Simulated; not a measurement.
# ScSiTe3: a trial structure relaxed

The task: take a trial cell of ScSiTe3 to zero force and stress.

Computed with an electronic-structure code (DFT PBE, scalar-relativistic, plane waves, PAW, unless a step's input says otherwise).

### Step 1. Starting point

Symmetry: Cmmm, No. 65, orthorhombic system. The conventional cell has a = 5.974 Å, b = 9.542 Å, c = 4.986 Å, α = 90.00°, β = 90.00°, γ = 90.00°. Around Sc (site symmetry mmm) lie 2 Te at 2.49 Å and 2 Si at 2.99 Å. Around Si (site symmetry mmm) lie 2 Sc at 2.99 Å and 4 Te at 2.99 Å. Around Te (site symmetry mmm) lie 2 Sc at 2.49 Å. Te (site symmetry m2m) is surrounded by 2 Si at 2.99 Å and 6 Te at 3.12 to 3.41 Å.

As a file:

```
CELL_PARAMETERS angstrom
2.98690 -4.77079 0.00000
2.98690 4.77079 0.00000
0.00000 0.00000 4.98625
ATOMIC_POSITIONS crystal
Sc 0.00000 0.00000 0.00000
Si 0.50000 0.50000 0.00000
Te 0.00000 0.00000 0.50000
Te 0.32736 0.67264 0.50000
Te 0.67264 0.32736 0.50000
```

Recipe of the guess: random cell by space group and Wyckoff sites (Cmmm, No. 65). Lengths come from tabulated atomic sizes and are only a guess.

### Step 2. Probe: one point on a coarse mesh

File input.yaml:

```yaml
crystal:
  lattice:
    - [2.98689766, -4.77078971, 0.0]
    - [2.98689766, 4.77078971, 0.0]
    - [0.0, 0.0, 4.98624701]
  atoms:
    - { symbol: Sc, position: [0.0, 0.0, 0.0] }
    - { symbol: Si, position: [0.5, 0.5, 0.0] }
    - { symbol: Te, position: [0.0, 0.0, 0.5] }
    - { symbol: Te, position: [0.32736102, 0.67263898, 0.5] }
    - { symbol: Te, position: [0.67263898, 0.32736102, 0.5] }
basis:
  ecutwfc: 420
kpoints:
  mp_grid: { grid: [4, 4, 4] }
hamiltonian:
  xc: pbe
scf:
  occupations: { method: gaussian, width: 0.1 }
  lower_state_search: "off"
output:
  forces: true
  stress: true
  eigenvalues: true
```

Command:

```sh
> dft run input.yaml --threads 1 --pin off --max-ram 2560MiB --backend cpu --events-out ev --progress --plain --runs-dir out
```

The program printed (excerpt; [...] marks lines left out):

```text
[...]
SCF converged after 8 iterations
Free energy (F): -23709.636671 eV
[...]
E sigma→0 (E₀):  -23709.625820 eV
Entropy (-TS):   -0.021700 eV (-4.340 meV/atom)
Fermi energy:    9.154524 eV
[...]
--- Forces (eV/Å), atoms counted from 1 ---
  atom   1  Sc    -0.00000000     0.00000000     0.00000000
  atom   2  Si     0.00000000     0.00000000     0.00000000
  atom   3  Te     0.00000000     0.00000000     0.00000000
  atom   4  Te     0.00000000     0.32793303     0.00000000
  atom   5  Te     0.00000000    -0.32793303     0.00000000
[...]
--- Stress (GPa, compression-positive) ---
        1.138613       0.000000       0.000000
        0.000000       2.595481       0.000000
        0.000000       0.000000      15.109380
  P = ⅓ Tr σ = 6.2812 GPa (62.812 kbar)
--- Band table (eV; the first three rows and the last of 21) ---
[...]
```

Wall time 5.7 s (1 thread of Arm Neoverse V2, shared host); peak memory 0.43 GiB.

The probe gives pressure 6.3 GPa, largest force 0.33 eV/Å, gap on this mesh none (metal). A cheap, loose relaxation comes first.

### Step 3. A loose first relaxation

input.yaml: that of step 2 with these lines changed.

```diff
@@ -24 +24,6 @@
   eigenvalues: true
+relax:
+  adjacent_minimum: "off"
+  f_tol: 0.04
+  max_steps: 70
+  cell: { stress_tol: 0.4 }
```

Command:

```sh
> dft run input.yaml --threads 1 --pin off --max-ram 2560MiB --backend cpu --events-out ev --progress --plain --runs-dir out
```

The program printed:

```text
Warning: RAYON_NUM_THREADS=1 ignored (pool sized by the plan → 1); use --threads N
Engine: dft, aarch64-unknown-linux-gnu
Pseudopotentials: kind: paw
Pseudopotential: Sc, paw, valence charge 11, recommended cutoff 420 eV (normal), Sc.paw
Pseudopotential: Si, paw, valence charge 4, recommended cutoff 420 eV (normal), Si.paw
Pseudopotential: Te, paw, valence charge 16, recommended cutoff 420 eV (normal), Te.paw
Functional definition: PBE
  parameter kappa = 0.804
  parameter beta = 0.06672455060314922
  exchange = pbe_x(kappa = kappa, mu = beta*pi^2/3)
  correlation = pbe_c(beta = beta)
Crystal: 5 atoms, lattice volume = 142.107 Å³
Basis set: ecut = 420 eV, 2779 PW (Γ), exchange–correlation on 80×80×72 points (8 copies of the dense FFT grid, shifted against one another)
Bands: 38, of which v1, the nominal top of the filled ones, is band 32 counted from 1 (31 counted from 0)
Symmetry: 8 space group operations
Space group: Cmmm (ITA 65), of the structure as read, at distance tolerance 5.2e-5 Å
k-points: 21 of 64
Non-local potential: Sc, projectors of the file, l = 0: 3, l = 1: 2, l = 2: 3, l = 3: 1
Non-local potential: Si, projectors of the file, l = 0: 2, l = 1: 2, l = 2: 2
Non-local potential: Te, projectors of the file, l = 0: 2, l = 1: 2, l = 2: 2, l = 3: 2
PAW form: soft (Blöchl's): semilocal exchange-correlation on the pseudo side does not see the compensation charge
PAW one-centre angular grid: Sc, 590 points (default); XC on 64 Gauss nodes
PAW one-centre angular grid: Si, 110 points (default); XC on 64 Gauss nodes
PAW one-centre angular grid: Te, 590 points (default); XC on 64 Gauss nodes
Initial density: superposition of atomic densities (neutral atoms: chi_scale 0, normalization atom), corrected by the library's trained network
Initial wavefunctions: pseudopotential atomic-orbital guess
Functional: x = pbe(κ = 0.804, μ = 0.2195149727645171), c = pbe(β = 0.06672455060314922)
SCF iter   1: F=—  HF=-23709.657556 eV  |F-HF|=—  |Δ(HF+E_count)|=         —  Δρ=5.57e-3  dr2=1.33e-1  ethr=1.77e-3  ⟨swp⟩=6.7  Hψ=3302  notcnv=0
preconditioner: auto → LDOS  [metal: Δε(μ)=0.032 eV  Ē_g=6.596 eV  σ=0.100 eV  W_gap=0.18  n_scr=26 (ndim 8)  ℏωp=15.6 eV  f_vac=0.040  D(μ)=3.74/eV (n_scr^D=22)  β→1.0]
SCF iter   2: F=—  HF=-23709.637732 eV  |F-HF|=—  |Δ(HF+E_count)|=   1.98e-2  Δρ=1.97e-3  dr2=5.30e-3  ethr=2.11e-4  ⟨swp⟩=2.0  Hψ=1135  notcnv=0  defer=22
SCF iter   3: F=—  HF=-23709.637228 eV  |F-HF|=—  |Δ(HF+E_count)|=   5.04e-4  Δρ=1.05e-3  dr2=3.28e-3  ethr=8.41e-6  ⟨swp⟩=2.0  Hψ=1490  notcnv=0  defer=22
SCF iter   4: F=—  HF=-23709.636677 eV  |F-HF|=—  |Δ(HF+E_count)|=   5.51e-4  Δρ=1.72e-4  dr2=8.62e-5  ethr=5.21e-6  ⟨swp⟩=2.4  Hψ=1134  notcnv=0  defer=22
SCF iter   5: F=—  HF=-23709.636673 eV  |F-HF|=—  |Δ(HF+E_count)|=   4.46e-6  Δρ=7.59e-5  dr2=1.20e-5  ethr=1.37e-7  ⟨swp⟩=2.0  Hψ=1428  notcnv=0  defer=22
SCF iter   6: F=—  HF=-23709.636671 eV  |F-HF|=—  |Δ(HF+E_count)|=   1.82e-6  Δρ=3.55e-5  dr2=2.56e-6  ethr=1.91e-8  ⟨swp⟩=2.0  Hψ=1416  notcnv=0  defer=22
SCF iter   7: F=—  HF=-23709.636670 eV  |F-HF|=—  |Δ(HF+E_count)|=   5.03e-7  Δρ=7.10e-6  dr2=1.08e-7  ethr=4.06e-9  ⟨swp⟩=2.0  Hψ=1407  notcnv=0  defer=22
SCF iter   8: F=-23709.636671 eV  HF=-23709.636671 eV  |F-HF|=5.17e-10  |Δ(HF+E_count)|=   3.99e-8  Δρ=2.17e-6  dr2=1.16e-8  ethr=1.59e-10  ⟨swp⟩=10.4  Hψ=3332  notcnv=0
SCF 1 converged in 8 iterations: F = -23709.636671 eV  dr2 = 1.16e-8
relax step   1: F+E_penalty+E_count = -23709.63667053 eV  Δ(F+E_penalty+E_count) = +0.000e0 eV  max|allowed force component| = 3.279e-1 eV/Å  Δτ_max = 0.0000 Å  P = +6.281 GPa  Ω = 142.107 Å³  (8 SCF iters, dr2 threshold 1.00e-7 eV, accepted)
Crystal: 5 atoms, lattice volume = 150.955 Å³
Basis set: ecut = 420 eV, 2927 PW (Γ), exchange–correlation on 80×80×72 points (8 copies of the dense FFT grid, shifted against one another)
Initial density: handed on by an earlier stage of this run
Initial wavefunctions: those handed on with the density
iter 1 solved again at ethr=4.88e-4 eV; its pass at ethr=3.10e-3 eV (dr2=3.08e-1 eV) is discarded
SCF iter   1: F=—  HF=-23710.133690 eV  |F-HF|=—  |Δ(HF+E_count)|=         —  Δρ=8.29e-3  dr2=3.13e-1  ethr=4.88e-4  ⟨swp⟩=1.0  Hψ=4008  notcnv=0
preconditioner: auto → LDOS  [metal: Δε(μ)=0.058 eV  Ē_g=6.376 eV  σ=0.100 eV  W_gap=0.32  n_scr=26 (ndim 8)  ℏωp=15.1 eV  f_vac=0.048  D(μ)=3.00/eV (n_scr^D=20)  β→1.0]
SCF iter   2: F=—  HF=-23710.077497 eV  |F-HF|=—  |Δ(HF+E_count)|=   5.62e-2  Δρ=3.90e-3  dr2=2.96e-2  ethr=4.88e-4  ⟨swp⟩=2.9  Hψ=1389  notcnv=0  defer=4
SCF iter   3: F=—  HF=-23710.073755 eV  |F-HF|=—  |Δ(HF+E_count)|=   3.74e-3  Δρ=1.23e-3  dr2=6.03e-3  ethr=4.70e-5  ⟨swp⟩=2.0  Hψ=1326  notcnv=0  defer=11
SCF iter   4: F=—  HF=-23710.072962 eV  |F-HF|=—  |Δ(HF+E_count)|=   7.93e-4  Δρ=2.63e-4  dr2=2.44e-4  ethr=9.57e-6  ⟨swp⟩=1.8  Hψ=876  notcnv=0  defer=12
SCF iter   5: F=—  HF=-23710.072911 eV  |F-HF|=—  |Δ(HF+E_count)|=   5.14e-5  Δρ=1.05e-4  dr2=3.43e-5  ethr=3.88e-7  ⟨swp⟩=2.0  Hψ=1022  notcnv=0  defer=12
SCF iter   6: F=—  HF=-23710.072910 eV  |F-HF|=—  |Δ(HF+E_count)|=   7.52e-8  Δρ=5.52e-5  dr2=6.51e-6  ethr=5.45e-8  ⟨swp⟩=2.0  Hψ=1363  notcnv=0  defer=12
SCF iter   7: F=-23710.072909 eV  HF=-23710.072909 eV  |F-HF|=2.29e-7  |Δ(HF+E_count)|=   1.28e-6  Δρ=1.18e-5  dr2=4.15e-7  ethr=7.94e-10  ⟨swp⟩=8.4  Hψ=3926  notcnv=0
SCF 2 converged in 7 iterations: F = -23710.072909 eV  dr2 = 4.15e-7
relax step   2: F+E_penalty+E_count = -23710.07290893 eV  Δ(F+E_penalty+E_count) = -4.362e-1 eV  max|allowed force component| = 2.677e-1 eV/Å  Δτ_max = 0.0168 Å  P = +1.498 GPa  Ω = 150.955 Å³  energy of the carried Pulay correction = -1.406e-3 eV  (7 SCF iters, dr2 threshold 5.00e-7 eV, accepted)
Crystal: 5 atoms, lattice volume = 152.723 Å³
Basis set: ecut = 420 eV, 2951 PW (Γ), exchange–correlation on 80×80×72 points (8 copies of the dense FFT grid, shifted against one another)
iter 1 solved again at ethr=3.35e-5 eV; its pass at ethr=3.10e-3 eV (dr2=2.11e-2 eV) is discarded
SCF iter   1: F=—  HF=-23710.172254 eV  |F-HF|=—  |Δ(HF+E_count)|=         —  Δρ=2.84e-3  dr2=2.20e-2  ethr=3.35e-5  ⟨swp⟩=1.9  Hψ=4298  notcnv=0
preconditioner: auto → LDOS  [metal: Δε(μ)=0.096 eV  Ē_g=6.240 eV  σ=0.100 eV  W_gap=0.48  n_scr=28 (ndim 8)  ℏωp=15.0 eV  f_vac=0.039  D(μ)=2.24/eV (n_scr^D=8)  β→1.0]
SCF iter   2: F=—  HF=-23710.167770 eV  |F-HF|=—  |Δ(HF+E_count)|=   4.48e-3  Δρ=1.25e-3  dr2=3.27e-3  ethr=3.35e-5  ⟨swp⟩=3.0  Hψ=1584  notcnv=0
SCF iter   3: F=—  HF=-23710.167100 eV  |F-HF|=—  |Δ(HF+E_count)|=   6.70e-4  Δρ=5.29e-4  dr2=6.63e-4  ethr=5.20e-6  ⟨swp⟩=2.0  Hψ=1394  notcnv=0
SCF iter   4: F=—  HF=-23710.166941 eV  |F-HF|=—  |Δ(HF+E_count)|=   1.59e-4  Δρ=1.19e-4  dr2=3.89e-5  ethr=1.05e-6  ⟨swp⟩=2.0  Hψ=1369  notcnv=0
SCF iter   5: F=—  HF=-23710.166959 eV  |F-HF|=—  |Δ(HF+E_count)|=   1.84e-5  Δρ=3.23e-5  dr2=1.67e-6  ethr=6.18e-8  ⟨swp⟩=2.0  Hψ=936  notcnv=0
SCF iter   6: F=-23710.166960 eV  HF=-23710.166960 eV  |F-HF|=4.35e-8  |Δ(HF+E_count)|=   4.70e-7  Δρ=7.64e-6  dr2=1.24e-7  ethr=7.94e-10  ⟨swp⟩=7.4  Hψ=3463  notcnv=0
SCF 3 converged in 6 iterations: F = -23710.166960 eV  dr2 = 1.24e-7
relax step   3: F+E_penalty+E_count = -23710.16695984 eV  Δ(F+E_penalty+E_count) = -9.405e-2 eV  max|allowed force component| = 2.523e-1 eV/Å  Δτ_max = 0.0476 Å  P = +0.391 GPa  Ω = 152.723 Å³  energy of the carried Pulay correction = -1.676e-3 eV  (6 SCF iters, dr2 threshold 5.00e-7 eV, accepted)
[... 11 lines left out ...]
relax step   4: F+E_penalty+E_count = -23710.22104426 eV  Δ(F+E_penalty+E_count) = -5.408e-2 eV  max|allowed force component| = 1.353e-1 eV/Å  Δτ_max = 0.1029 Å  P = -0.059 GPa  Ω = 155.357 Å³  energy of the carried Pulay correction = -2.074e-3 eV  (6 SCF iters, dr2 threshold 5.00e-7 eV, accepted)
[... 11 lines left out ...]
relax step   5: F+E_penalty+E_count = -23710.24434314 eV  Δ(F+E_penalty+E_count) = -2.330e-2 eV  max|allowed force component| = 4.236e-1 eV/Å  Δτ_max = 0.1938 Å  P = +0.303 GPa  Ω = 160.068 Å³  energy of the carried Pulay correction = -2.767e-3 eV  (6 SCF iters, dr2 threshold 5.00e-7 eV, accepted)
[... 11 lines left out ...]
relax step   6: F+E_penalty+E_count = -23710.27473731 eV  Δ(F+E_penalty+E_count) = -3.039e-2 eV  max|allowed force component| = 5.222e-2 eV/Å  Δτ_max = 0.0979 Å  P = -0.366 GPa  Ω = 159.508 Å³  energy of the carried Pulay correction = -2.686e-3 eV  (6 SCF iters, dr2 threshold 5.00e-7 eV, accepted)
[... 10 lines left out ...]
relax step   7: F+E_penalty+E_count = -23710.27879598 eV  Δ(F+E_penalty+E_count) = -4.059e-3 eV  max|allowed force component| = 2.261e-2 eV/Å  Δτ_max = 0.0232 Å  P = +0.137 GPa  Ω = 158.754 Å³  energy of the carried Pulay correction = -2.576e-3 eV  (5 SCF iters, dr2 threshold 5.00e-7 eV, accepted)
Initial wavefunctions: pseudopotential atomic-orbital guess (no wavefunctions were taken with the density)
iter 1 solved again at ethr=1.23e-7 eV; its pass at ethr=3.10e-3 eV (dr2=7.74e-5 eV) is discarded
SCF iter   1: F=—  HF=-23710.278529 eV  |F-HF|=—  |Δ(HF+E_count)|=         —  Δρ=3.38e-4  dr2=6.85e-6  ethr=1.23e-7  ⟨swp⟩=4.0  Hψ=5499  notcnv=0
preconditioner: auto → LDOS  [metal: Δε(μ)=0.003 eV  Ē_g=6.253 eV  σ=0.100 eV  W_gap=0.02  n_scr=28 (ndim 8)  ℏωp=14.7 eV  f_vac=0.046  D(μ)=2.60/eV (n_scr^D=20)  β→1.0]
SCF iter   2: F=—  HF=-23710.281317 eV  |F-HF|=—  |Δ(HF+E_count)|=   2.79e-3  Δρ=2.13e-5  dr2=8.52e-7  ethr=1.09e-8  ⟨swp⟩=2.2  Hψ=1450  notcnv=0
SCF iter   3: F=—  HF=-23710.281318 eV  |F-HF|=—  |Δ(HF+E_count)|=   1.62e-6  Δρ=6.76e-6  dr2=1.08e-7  ethr=1.35e-9  ⟨swp⟩=2.0  Hψ=1440  notcnv=0
SCF iter   4: F=—  HF=-23710.281319 eV  |F-HF|=—  |Δ(HF+E_count)|=   3.51e-7  Δρ=2.09e-6  dr2=1.11e-8  ethr=1.71e-10  ⟨swp⟩=2.0  Hψ=1441  notcnv=0
SCF iter   5: F=-23710.281319 eV  HF=-23710.281319 eV  |F-HF|=1.35e-9  |Δ(HF+E_count)|=   1.64e-9  Δρ=9.19e-7  dr2=1.74e-9  ethr=5.08e-12  ⟨swp⟩=5.9  Hψ=2863  notcnv=0
SCF 8 converged in 5 iterations: F = -23710.281319 eV  dr2 = 1.74e-9
relax step   8: F+E_penalty+E_count = -23710.28131865 eV  Δ(F+E_penalty+E_count) = -2.523e-3 eV  max|allowed force component| = 2.223e-2 eV/Å  Δτ_max = 0.0000 Å  P = +0.141 GPa  Ω = 158.754 Å³  stress off target by 2.26e-1 GPa  SCF on the basis re-selected at this cell (its energy is not comparable with the rows above)  (5 SCF iters)
basis re-selected at this cell: Δ(F+E_penalty+E_count) = -2.523e-3 eV, ΔP = +0.004 GPa vs the last step (what re-selecting the basis moved, of the pressure what is left beyond the Pulay correction that the steps carried, after the strain that the cell walked since its last selection, with what the two solves' SCF thresholds leave and, on support functions, any second-order correction that the steps lacked; it is no measure of the basis error at this ecutwfc). This SCF's stress stands 2.26e-1 GPa from its target on what of the cell is left free (relax.cell.stress_tol is 4.00e-1 GPa) and its largest allowed force component is 2.22e-2 eV/Å (relax.f_tol is 4.00e-2 eV/Å): within both
SCF converged after 5 iterations
Free energy (F): -23710.281319 eV
Harris-Foulkes:  -23710.281319 eV  (|F-HF|=1.35e-9)
Internal energy: -23710.268327 eV  (E = F + TS)
E sigma→0 (E₀):  -23710.274823 eV
Entropy (-TS):   -0.012992 eV (-2.598 meV/atom)
Fermi energy:    7.851982 eV
--- Per-component energies (eV) ---
  E_band       = -1027.589474
  E_kinetic    = 837.222251
  E_local      = -5749.912935  (includes V_loc(G=0)·N_el)
  E_nonlocal   = -822.036560
  E_hartree    = 3224.460890
  E_xc         = -530.065543
  E_vxc        = -485.018582  (∫ρ·V_xc dr)
  E_paw        = -15453.860153  (= ΣΔE_a)
  E_vpaw       = -1256.762455  (= ΣTr[D̂ρ^β])
  E_aug_tail   = -0.000537  (compensation charges beyond the density's cutoff)
  E_ewald      = -5216.075739
  E_smearing   = -0.012992  (= −TS)
  E_closure    = -0.000000  (closes the sum)
  Σ components = -23710.281319   (vs F -23710.281319, Δ=0.00e0)
--- Forces (eV/Å), atoms counted from 1 ---
  atom   1  Sc     0.00000000     0.00000000     0.00000000
  atom   2  Si    -0.00000000     0.00000000     0.00000000
  atom   3  Te    -0.00000000     0.00000000     0.00000000
  atom   4  Te     0.00000000    -0.02223481     0.00000000
  atom   5  Te     0.00000000     0.02223481     0.00000000
  max |Σ_I F_I| component: 3.94e-31 eV/Å
--- Stress (GPa, compression-positive) ---
        0.203656       0.000000       0.000000
        0.000000      -0.007148       0.000000
        0.000000       0.000000       0.226207
  P = ⅓ Tr σ = 0.1409 GPa (1.409 kbar)
--- Band table (eV; the first three rows and the last of 21) ---
  k-point 0: bands = ["-42.7189", "-29.5599", "-29.5190", "-29.4839", "-29.4686", "-29.4568", "-29.4486", "-29.4350", "-29.3991", "-29.3854", "-29.3726", "-29.3613", "-29.3563", "-29.3543", "-29.3416", "-29.3226", "-21.5448", "-21.3209", "-21.1887", "-5.5324", "-2.6504", "-2.0275", "0.9975", "2.6271", "2.9553", "3.5239", "4.3795", "5.5959", "6.3308", "7.0116", "8.2334", "8.2379", "8.2636", "8.4168", "8.5113", "8.6991", "9.0440", "9.4575"]
  k-point 1: bands = ["-42.7186", "-29.5607", "-29.5189", "-29.4840", "-29.4687", "-29.4568", "-29.4486", "-29.4350", "-29.4024", "-29.3854", "-29.3727", "-29.3613", "-29.3563", "-29.3543", "-29.3417", "-29.3226", "-21.5443", "-21.3148", "-21.1882", "-5.4593", "-2.5444", "-2.0075", "0.6996", "2.6123", "2.9891", "3.5314", "4.4004", "5.0423", "6.0380", "6.3044", "7.3794", "8.2211", "8.3062", "8.5387", "9.1931", "9.4508", "9.6112", "9.9127"]
  k-point 2: bands = ["-42.7183", "-29.5615", "-29.5189", "-29.4841", "-29.4688", "-29.4568", "-29.4486", "-29.4350", "-29.4057", "-29.3854", "-29.3728", "-29.3613", "-29.3563", "-29.3543", "-29.3417", "-29.3226", "-21.5438", "-21.3087", "-21.1877", "-5.3833", "-2.4259", "-1.9871", "0.4170", "2.5992", "3.0238", "3.5149", "4.4219", "4.5876", "5.6370", "5.8485", "7.0498", "8.3810", "8.8462", "9.0279", "9.1405", "9.5123", "9.8012", "9.8660"]
  k-point 20: bands = ["-42.7183", "-29.5623", "-29.5235", "-29.4838", "-29.4768", "-29.4573", "-29.4435", "-29.4243", "-29.4055", "-29.3860", "-29.3721", "-29.3614", "-29.3558", "-29.3551", "-29.3450", "-29.3214", "-21.5439", "-21.3086", "-21.1878", "-4.5269", "-3.9330", "-2.2106", "0.7018", "2.2281", "3.5054", "3.8493", "4.6351", "5.4572", "6.3672", "6.7893", "7.2065", "8.0727", "8.7421", "8.9249", "9.3473", "9.4387", "9.5924", "9.8808"]
--- Relaxed structure (7 steps of the walk, 7 accepted, 1 SCFs on fresh bases) ---
  F+E_penalty+E_count = -23710.28131865 eV   max|allowed force component| = 2.223e-2 eV/Å   (the final SCF, on the basis selected at the relaxed cell)
  cell:  # Å, volume = 158.7539 Å³
    - [2.9053962444092436, -5.082539201304304, 0.0]
    - [2.9053962444092436, 5.082539201304304, 0.0]
    - [0.0, 0.0, 5.375368380817181]
  atoms:
    - { symbol: Sc, position: [4.363361828354762e-19, -4.363361828354762e-19, 0.0] }
    - { symbol: Si, position: [0.5, 0.5, 0.0] }
    - { symbol: Te, position: [4.363361828354762e-19, -4.363361828354762e-19, 0.5] }
    - { symbol: Te, position: [0.297350510715325, 0.7026494892846751, 0.5] }
    - { symbol: Te, position: [0.7026494892846751, 0.297350510715325, 0.5] }
```

Run time: 47 s. Hardware: 1 thread of Arm Neoverse V2, shared host; peak memory 0.46 GiB.

The steps of the relaxation:

| step | energy from step 1 (eV/cell) | largest force component (eV/Å) | pressure (GPa) | volume (Å³) |
| --- | --- | --- | --- | --- |
| 1 | 0.0000 | 0.3279 | 6.28 | 142.11 |
| 2 | -0.4362 | 0.2677 | 1.50 | 150.96 |
| 3 | -0.5303 | 0.2523 | 0.39 | 152.72 |
| 4 | -0.5844 | 0.1353 | -0.06 | 155.36 |
| 5 | -0.6077 | 0.4236 | 0.30 | 160.07 |
| 6 | -0.6381 | 0.0522 | -0.37 | 159.51 |
| 7 | -0.6421 | 0.0226 | 0.14 | 158.75 |
| 8 | -0.6446 | 0.0222 | 0.14 | 158.75 |

Step 1 is the start. Step 8 repeats the geometry before it on a plane-wave basis chosen anew for that cell, so its energy need not be comparable with the rows above.

Lengths and angles in the start's conventional setting:

|  | before | after | change |
| --- | --- | --- | --- |
| a (Å) | 5.974 | 5.811 | -2.7 % |
| b (Å) | 9.542 | 10.165 | +6.5 % |
| c (Å) | 4.986 | 5.375 | +7.8 % |
| volume (Å³/atom) | 28.42 | 31.75 | +11.7 % |
| shortest distance (Å) | 2.493 | 2.688 | +7.8 % |
| space group (0.01 Å) | Cmmm | Cmmm | same |

Forces and stress were held to the start's 8 operations: a distortion of lower symmetry was not tested.

### Step 4. Spin check on a coarse mesh

File input.yaml:

```yaml
crystal:
  lattice:
    - [2.9053962444, -5.0825392013, 0.0]
    - [2.9053962444, 5.0825392013, 0.0]
    - [0.0, 0.0, 5.3753683808]
  atoms:
    - { symbol: Sc, position: [0.0, 0.0, 0.0], spin: 1.0 }
    - { symbol: Si, position: [0.5, 0.5, 0.0] }
    - { symbol: Te, position: [0.0, 0.0, 0.5] }
    - { symbol: Te, position: [0.2973505107, 0.7026494893, 0.5] }
    - { symbol: Te, position: [0.7026494893, 0.2973505107, 0.5] }
basis:
  ecutwfc: 420
kpoints:
  mp_grid: { grid: [4, 4, 4] }
hamiltonian:
  xc: pbe
scf:
  occupations: { method: gaussian, width: 0.1 }
  lower_state_search: "off"
output:
  forces: true
  stress: true
  eigenvalues: true
  populations: true
magnetization:
  spin_polarized: true
```

Command:

```sh
> dft run input.yaml --threads 1 --pin off --max-ram 2560MiB --backend cpu --events-out ev --progress --plain --runs-dir out
```

The program printed (excerpt; [...] marks lines left out):

```text
[...]
SCF converged after 16 iterations
Magnetization: -0.0000 μB (31.5000 up, 31.5000 down)
Absolute magnetization: 0.0000 μB (∫|ρ↑−ρ↓|, with the PAW one-centre terms)
Spin contamination: 0.0000 ħ² per cell (⟨S²⟩ above its minimum at these occupations)
[...]
        0.000000      -0.007142       0.000000
        0.000000       0.000000       0.226190
  P = ⅓ Tr σ = 0.1409 GPa (1.409 kbar)
--- Band table (eV; the first three rows and the last of 42) ---
[...]
--- Löwdin populations: 5 sites ---
  site symbol       q [e]    m [muB]
     0     Sc     10.2246     0.0000
     1     Si      4.4788    -0.0000
     2     Te     16.0354    -0.0000
     3     Te     16.0031     0.0000
     4     Te     16.0031     0.0000
  spilling = 0.004049 (of n_electrons = 63.000000)
```

Wall time 22 s (1 thread of Arm Neoverse V2, shared host); peak memory 0.53 GiB.

Site by site:

```
atom  Löwdin electrons
 Sc1             10.22
 Si2              4.48
 Te3             16.04
 Te4             16.00
 Te5             16.00
```

The Löwdin counts miss 0.25 of the 63 electrons, which the atomic orbitals do not span, so they are no charges.

The same cell is solved with trial moments on Sc. The largest site moment that stays is 0.00 μB and the cell's total 0.00 μB. The workflow keeps spin only above 0.25 μB on a site, so the next run goes without spin.

(Part 1 of 2 ends here.)
